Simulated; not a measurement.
Working through a single point from an input written key by key of CH8N2Si2, SMILES C=N[SiH](N)[SiH3]

With the Python package of the program (0.2.0).

The cells in order, each with its output:

**Cell 1**
```python
import dft as az

DECK = '''
crystal:
  periodic: [false, false, false]
  atoms:
    - { symbol: C, position_ang: [-1.275, 0.203, 1.8818] }
    - { symbol: 'N', position_ang: [-0.2896, -0.3304, 1.3684] }
    - { symbol: Si, position_ang: [-0.2162, -0.3761, -0.3767] }
    - { symbol: 'N', position_ang: [0.4867, -1.9535, -0.4941] }
    - { symbol: Si, position_ang: [1.1404, 1.2742, -1.3246] }
    - { symbol: H, position_ang: [-1.4281, 0.3174, 2.9654] }
    - { symbol: H, position_ang: [-2.1183, 0.7075, 1.2911] }
    - { symbol: H, position_ang: [-1.5211, -0.3691, -0.9112] }
    - { symbol: H, position_ang: [1.2384, -1.9908, 0.152] }
    - { symbol: H, position_ang: [-0.2596, -2.5599, 0.0062] }
    - { symbol: H, position_ang: [2.5211, 1.2343, -0.7572] }
    - { symbol: H, position_ang: [1.2173, 1.1561, -2.7729] }
    - { symbol: H, position_ang: [0.5244, 2.6526, -1.0131] }
basis:
  gaussian: { orbitals: def2-SVP }
correlation:
  method: mp2
'''
```

**Cell 2**
```python
session = az.Session.from_yaml(DECK)
rep = session.plan(threads=1).execute().report

print(f'E = {rep["free_energy_ev"]:.6f} eV = {rep["free_energy_ev"] / 27.211386246:.7f} Ha')
print('converged:', rep['converged'], ' doubts:', rep['published_state_doubts'] or 'none')
symbols = ['C', 'N', 'Si', 'N', 'Si', 'H', 'H', 'H', 'H', 'H', 'H', 'H', 'H']
print('correlation energy', round(rep['free_energy_ev'] - rep['reference_energy_ev'], 5), 'eV')
cluster = rep['correlation'].get('coupled_cluster')
if cluster:
    print('cycles', cluster['cycles'], ' T1 diagnostic', round(cluster['t1_diagnostic'], 4), ' largest double', round(cluster['largest_double'], 4))
```
Output:
```text
E = -19854.518249 eV = -729.6400878 Ha
converged: True  doubts: none
correlation energy -18.03581 eV
```

Caveats:
- Total energies depend on the basis set; only differences at equal settings carry meaning.
- The geometry is a force-field or estimated start, not a minimum of this method, and the basis set is short of its limit.
- Timing: 2.3 s on 1 thread of Arm Neoverse V2 (shared host), peak memory 0.27 GiB.
